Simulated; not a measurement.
# FeB4: one candidate of a structure search, part 3 of 3

Where does this trial cell of FeB4 go when cell and atoms are let free?

DFT PBE, scalar-relativistic, plane waves, PAW. The steps go on from the part before.

## Step 5: Changed: occupations.method methfessel_paxton, accuracy medium

File input.yaml:

```yaml
crystal:
  lattice:
    - [2.864554013, 0.0, 0.0]
    - [-1.4322770065, 2.4807765457, 0.0]
    - [0.0, 0.0, 5.7136603318]
  atoms:
    - { symbol: Fe, position: [0.0, 0.0, 0.0], spin: 1.35 }
    - { symbol: B, position: [0.3333333333, 0.6666666667, 0.2317367612] }
    - { symbol: B, position: [0.6666666667, 0.3333333333, 0.7682632388] }
    - { symbol: B, position: [0.0, 0.0, 0.3528768881] }
    - { symbol: B, position: [0.0, 0.0, 0.6471231119] }
basis:
  ecutwfc: 420
kpoints:
  mp_grid: { grid: [18, 18, 8] }
hamiltonian:
  xc: pbe
scf:
  occupations: { method: methfessel_paxton, width: 0.1 }
output:
  forces: true
  eigenvalues: true
  stress: true
magnetization:
  spin_polarized: true
accuracy: medium
```

The run is started by

```bash
$ dft run input.yaml --threads 1 --pin off --max-ram 2560MiB --backend cpu --events-out ev --progress --plain --runs-dir out
```

Output:

```text
Warning: RAYON_NUM_THREADS=1 ignored (pool sized by the plan → 1); use --threads N
Engine: dft, aarch64-unknown-linux-gnu
Pseudopotentials: kind: paw
Pseudopotential: Fe, paw, valence charge 16, recommended cutoff 420 eV (normal), Fe.paw
Pseudopotential: B, paw, valence charge 3, recommended cutoff 420 eV (normal), B.paw
Functional definition: PBE
  parameter kappa = 0.804
  parameter beta = 0.06672455060314922
  exchange = pbe_x(kappa = kappa, mu = beta*pi^2/3)
  correlation = pbe_c(beta = beta)
Crystal: 5 atoms, lattice volume = 40.603 Å³
Basis set: ecut = 420 eV, 799 PW (Γ), exchange–correlation on 40×40×80 points (8 copies of the dense FFT grid, shifted against one another)
Bands: 20, of which v1, the nominal top of the filled ones, is band 14 counted from 1 (13 counted from 0)
Symmetry: 12 space group operations
Space group: P-3m1 (ITA 164), of the structure as read, at distance tolerance 3.4e-5 Å
Magnetic group: BNS 164.85 (UNI 1315), of the structure as read, at distance tolerance 3.4e-5 Å
k-points: 266 of 2592
Non-local potential: Fe, projectors of the file, l = 0: 3, l = 1: 2, l = 2: 3, l = 3: 1
Non-local potential: B, projectors of the file, l = 0: 2, l = 1: 2, l = 2: 1
PAW form: soft (Blöchl's): semilocal exchange-correlation on the pseudo side does not see the compensation charge
PAW one-centre angular grid: Fe, 590 points (default); XC on 64 Gauss nodes
PAW one-centre angular grid: B, 110 points (default); XC on 64 Gauss nodes
Initial density: superposition of atomic densities (chi_scale 0.1, normalization cell)
Starting moments: Σ|m| = 1.35 μB on 1 of 5 sites
Initial wavefunctions: pseudopotential atomic-orbital guess
Functional: x = pbe(κ = 0.804, μ = 0.2195149727645171), c = pbe(β = 0.06672455060314922)
SCF iter   1: F=—  HF=-5105.687291 eV  |F-HF|=—  |Δ(HF+E_count)|=         —  Δρ=1.05e-1 (↑1.05e-1 ↓8.99e-2)  dr2=1.58e1  dr2_m=1.15e-1  M=1.106 μB ∫|m|=1.240 μB  β_m=0.30  ethr=3.10e-3  ⟨swp⟩=5.6  Hψ=45632  notcnv=0
Mixer restart at iter 1: flushing history
preconditioner: auto → Kerker (q_TF=auto, 2.564 Å⁻¹)  [metal: Δε(μ)=0.007 eV  Ē_g=9.119 eV  σ=0.100 eV  W_gap=0.04  n_scr=10 (ndim 8)  ℏωp=26.1 eV  f_vac=0.000  D(μ)=2.78/eV (n_scr^D=36)]
spin=Collinear: Kerker preconditioning applied to the charge; magnetization (m = ρ↑ − ρ↓) channel mixes plain (no charge-response kernel on spin).
SCF iter   2: F=—  HF=-5102.035246 eV  |F-HF|=—  |Δ(HF+E_count)|=    3.65e0  Δρ=4.99e-2 (↑4.38e-2 ↓4.99e-2)  dr2=1.36e0  dr2_m=5.51e-1  M=1.668 μB ∫|m|=1.855 μB  β_m=0.33  ethr=3.10e-3  ⟨swp⟩=2.9  Hψ=26401  notcnv=0  defer=732
SCF iter   3: F=—  HF=-5101.946316 eV  |F-HF|=—  |Δ(HF+E_count)|=   8.89e-2  Δρ=3.49e-2 (↑3.49e-2 ↓2.41e-2)  dr2=5.31e-1  dr2_m=1.99e-1  M=1.631 μB ∫|m|=1.831 μB  β_m=0.57  ethr=3.10e-3  ⟨swp⟩=2.1  Hψ=16823  notcnv=0  defer=711
SCF iter   4: F=—  HF=-5102.447365 eV  |F-HF|=—  |Δ(HF+E_count)|=   5.01e-1  Δρ=2.23e-2 (↑2.23e-2 ↓1.12e-2)  dr2=4.91e-1  dr2_m=2.01e-2  M=1.487 μB ∫|m|=1.693 μB  β_m=0.78  ethr=1.90e-3  ⟨swp⟩=2.5  Hψ=17691  notcnv=0  defer=712
SCF iter   5: F=—  HF=-5102.760767 eV  |F-HF|=—  |Δ(HF+E_count)|=   3.13e-1  Δρ=1.72e-2 (↑3.94e-3 ↓1.72e-2)  dr2=1.22e-1  dr2_m=2.56e-2  M=1.293 μB ∫|m|=1.490 μB  β_m=0.84  ethr=1.75e-3  ⟨swp⟩=3.2  Hψ=22058  notcnv=0  defer=721
SCF iter   6: F=—  HF=-5102.740946 eV  |F-HF|=—  |Δ(HF+E_count)|=   1.98e-2  Δρ=5.85e-3 (↑5.85e-3 ↓2.47e-3)  dr2=1.27e-2  dr2_m=5.36e-3  M=1.311 μB ∫|m|=1.521 μB  β_m=0.87  ethr=4.35e-4  ⟨swp⟩=2.4  Hψ=18105  notcnv=0  defer=727
SCF iter   7: F=—  HF=-5102.738005 eV  |F-HF|=—  |Δ(HF+E_count)|=   2.94e-3  Δρ=3.13e-3 (↑2.40e-3 ↓3.13e-3)  dr2=1.48e-3  dr2_m=2.62e-3  M=1.315 μB ∫|m|=1.532 μB  β_m=0.83  ethr=4.53e-5  ⟨swp⟩=2.4  Hψ=17021  notcnv=0  defer=720
SCF iter   8: F=—  HF=-5102.737477 eV  |F-HF|=—  |Δ(HF+E_count)|=   5.29e-4  Δρ=1.73e-3 (↑1.02e-3 ↓1.73e-3)  dr2=3.91e-4  dr2_m=6.72e-4  M=1.321 μB ∫|m|=1.541 μB  β_m=0.92  ethr=5.30e-6  ⟨swp⟩=2.5  Hψ=15531  notcnv=0  defer=724
SCF iter   9: F=—  HF=-5102.737408 eV  |F-HF|=—  |Δ(HF+E_count)|=   6.85e-5  Δρ=5.31e-4 (↑2.97e-4 ↓5.31e-4)  dr2=3.00e-5  dr2_m=6.25e-5  M=1.328 μB ∫|m|=1.551 μB  β_m=0.94  ethr=1.40e-6  ⟨swp⟩=1.6  Hψ=12812  notcnv=0  defer=726
SCF iter  10: F=—  HF=-5102.731078 eV  |F-HF|=—  |Δ(HF+E_count)|=         —  Δρ=1.33e-4 (↑1.33e-4 ↓1.30e-4)  dr2=3.41e-6  dr2_m=4.96e-6  M=1.331 μB ∫|m|=1.556 μB  β_m=0.94  ethr=1.07e-7  ⟨swp⟩=1.9  Hψ=15378  notcnv=0  defer=726
Mixer restart at iter 10: flushing history
iteration 10: the input's own smearing fills from here on; a Gaussian of 0.1 eV has filled iterations ahead of it
SCF iter  11: F=—  HF=-5102.731085 eV  |F-HF|=—  |Δ(HF+E_count)|=   6.96e-6  S|Δr|=    0.00e0  Δρ=2.95e-4 (↑1.32e-4 ↓2.95e-4)  dr2=8.05e-5  dr2_m=3.19e-6  M=1.332 μB ∫|m|=1.557 μB  β_m=0.94  ethr=1.22e-8  ⟨swp⟩=2.0  Hψ=17113  notcnv=0  defer=726
SCF iter  12: F=—  HF=-5102.731105 eV  |F-HF|=—  |Δ(HF+E_count)|=   1.93e-5  S|Δr|=    0.00e0  Δρ=4.63e-4 (↑4.38e-4 ↓4.63e-4)  dr2=3.46e-4  dr2_m=5.42e-7  M=1.330 μB ∫|m|=1.556 μB  β_m=0.60  ethr=1.22e-8  ⟨swp⟩=2.9  Hψ=18883  notcnv=0  defer=726  recentre
SCF iter  13: F=—  HF=-5102.731081 eV  |F-HF|=—  |Δ(HF+E_count)|=   2.39e-5  S|Δr|=    0.00e0  Δρ=5.80e-5 (↑1.56e-5 ↓5.80e-5)  dr2=1.40e-6  dr2_m=4.40e-7  M=1.332 μB ∫|m|=1.557 μB  β_m=0.80  ethr=1.22e-8  ⟨swp⟩=2.2  Hψ=17652  notcnv=0  defer=726
SCF iter  14: F=—  HF=-5102.731081 eV  |F-HF|=—  |Δ(HF+E_count)|=   1.09e-7  S|Δr|=    0.00e0  Δρ=2.54e-5 (↑1.98e-5 ↓2.54e-5)  dr2=7.02e-7  dr2_m=3.86e-8  M=1.332 μB ∫|m|=1.558 μB  β_m=0.83  ethr=5.01e-9  ⟨swp⟩=1.6  Hψ=11708  notcnv=0  defer=726
SCF iter  15: F=—  HF=-5102.731081 eV  |F-HF|=—  |Δ(HF+E_count)|=   2.11e-8  S|Δr|=    0.00e0  Δρ=9.02e-6 (↑9.02e-6 ↓7.22e-6)  dr2=1.01e-7  dr2_m=3.36e-9  M=1.332 μB ∫|m|=1.558 μB  β_m=0.73  ethr=2.51e-9  ⟨swp⟩=1.0  Hψ=9909  notcnv=0  defer=726
SCF iter  16: F=-5102.731081 eV  HF=-5102.731081 eV  |F-HF|=9.97e-10  |Δ(HF+E_count)|=   4.78e-9  S|Δr|=    0.00e0  Δρ=1.57e-6 (↑7.49e-7 ↓1.57e-6)  dr2=1.47e-9  dr2_m=1.76e-10  M=1.332 μB ∫|m|=1.558 μB  ethr=3.57e-10  ⟨swp⟩=7.8  Hψ=38621  notcnv=0
SCF 1 converged in 16 iterations: F = -5102.731081 eV  dr2 = 1.47e-9
this state was not tested for a lower state beside it, because cold or Methfessel-Paxton smearing, or corrected tetrahedra, fill the levels in a way that the test cannot read (fill_not_monotonic; see scf.lower_state_search)
SCF converged after 16 iterations
Magnetization: 1.3324 μB (14.6662 up, 13.3338 down)
Absolute magnetization: 1.5599 μB (∫|ρ↑−ρ↓|, with the PAW one-centre terms)
Spin contamination: 0.0739 ħ² per cell (⟨S²⟩ above its minimum at these occupations)
Per-site moments (μB) at R_I (Å): [(1.2788039880112292, 0.8316902044877239), (-0.013989818194262257, 0.739549316788828), (-0.013989818194262264, 0.7395493167888281), (0.0030331203616387635, 0.6935044778920522), (0.003033120361638706, 0.6935044778920522)]
Free energy (F): -5102.731081 eV
Harris-Foulkes:  -5102.731081 eV  (|F-HF|=9.97e-10)
Internal energy: -5102.731223 eV  (E = F + TS)
E sigma→0 (E₀):  -5102.731116 eV
Entropy (-TS):   0.000142 eV (0.028 meV/atom)
Fermi energy:    11.434411 eV
--- Per-component energies (eV) ---
  E_band       = -266.950944
  E_kinetic    = 544.516521
  E_local      = -3512.121612  (includes V_loc(G=0)·N_el)
  E_nonlocal   = 260.938550
  E_hartree    = 1524.049283
  E_xc         = -246.598962
  E_vxc        = -304.698821  (∫ρ·V_xc dr)
  E_paw        = -1677.157553  (= ΣΔE_a)
  E_vpaw       = -303.687538  (= ΣTr[D̂ρ^β])
  E_aug_tail   = 0.000772  (compensation charges beyond the density's cutoff)
  E_ewald      = -1996.358222
  E_smearing   = 0.000142  (= −TS)
  E_closure    = -0.000000  (closes the sum)
  Σ components = -5102.731081   (vs F -5102.731081, Δ=0.00e0)
--- Forces (eV/Å), atoms counted from 1 ---
  atom   1  Fe     0.00000000    -0.00000000     0.00000000
  atom   2  B      0.00000000     0.00000000     0.00072183
  atom   3  B      0.00000000    -0.00000000    -0.00072183
  atom   4  B      0.00000000    -0.00000000    -0.00499738
  atom   5  B     -0.00000000     0.00000000     0.00499738
  max |Σ_I F_I| component: 2.31e-18 eV/Å
--- Stress (GPa, compression-positive) ---
       -0.034796      -0.000000      -0.000000
       -0.000000      -0.034796      -0.000000
       -0.000000      -0.000000      -0.011459
  P = ⅓ Tr σ = -0.0270 GPa (-0.270 kbar)
--- Band table (eV; the first three rows and the last of 532) ---
  k-point 0 ↑: bands = ["-76.7454", "-42.9524", "-42.6878", "-42.6878", "-1.9821", "0.8597", "3.2755", "7.1975", "8.5041", "8.5041", "9.2918", "9.2918", "12.8065", "12.9703", "12.9703", "14.7944", "15.5702", "15.5702", "19.2678", "19.2678"]
  k-point 1 ↑: bands = ["-76.7454", "-42.9524", "-42.6878", "-42.6878", "-1.9225", "0.5977", "3.6088", "7.1477", "8.4992", "8.4992", "9.2856", "9.2856", "12.3566", "13.0577", "13.0577", "15.1702", "15.4439", "15.4439", "19.3298", "19.3298"]
  k-point 2 ↑: bands = ["-76.7454", "-42.9524", "-42.6878", "-42.6878", "-1.7456", "0.0623", "4.3456", "6.9762", "8.4873", "8.4873", "9.2715", "9.2715", "11.5622", "13.3068", "13.3068", "15.1087", "15.1087", "15.7711", "19.4753", "19.4753"]
  k-point 265 ↓: bands = ["-75.1640", "-41.6091", "-41.1175", "-41.1175", "4.1791", "4.2936", "4.5137", "4.5137", "6.0862", "6.0862", "9.2293", "9.2293", "9.4261", "11.3798", "11.3798", "11.8734", "15.0203", "15.0203", "19.3334", "19.3334"]
```

It took 34 s on 1 thread of Arm Neoverse V2, shared host; peak memory 0.57 GiB.

```csv
run,ending,energy change,pressure (GPa),gap (eV),abs. moment (μB),force (eV/Å),cycles,time
step 4,converged,0,0.0,0.00,1.56,0.00,-,2.8 min
variant,converged,0.0 meV/atom (σ→0),0.0,0.00,1.56,0.00,16,34 s
```

Changing the smearing hardly moves the energy: 0.0 meV/atom.

## Step 6: Outcome

The summary covers parts 1 to 3. Changes of volume or cell count from the first structure of part 1.

| quantity | value |
| --- | --- |
| symmetry at the end (tolerance 0.05 Å) | space group P-3m1 (No. 164) |
| conventional cell | a = 2.865 Å, b = 2.865 Å, c = 5.714 Å, α = 90.00°, β = 90.00°, γ = 120.00° |
| volume | 8.12 Å³/atom |
| energy over the elements | +0.28 eV/atom |
| gap on the mesh | none (metal) |
| total moment | 1.33 μB/cell |

In words: The space group P-3m1 (No. 164) is kept, and the volume per atom shrinks by 6.4 % from the first guess. The formation energy is positive, so the separate elements lie lower. No finished test with a distortion of lower symmetry is shown, so the end may be a saddle point. Other magnetic orders were not searched.
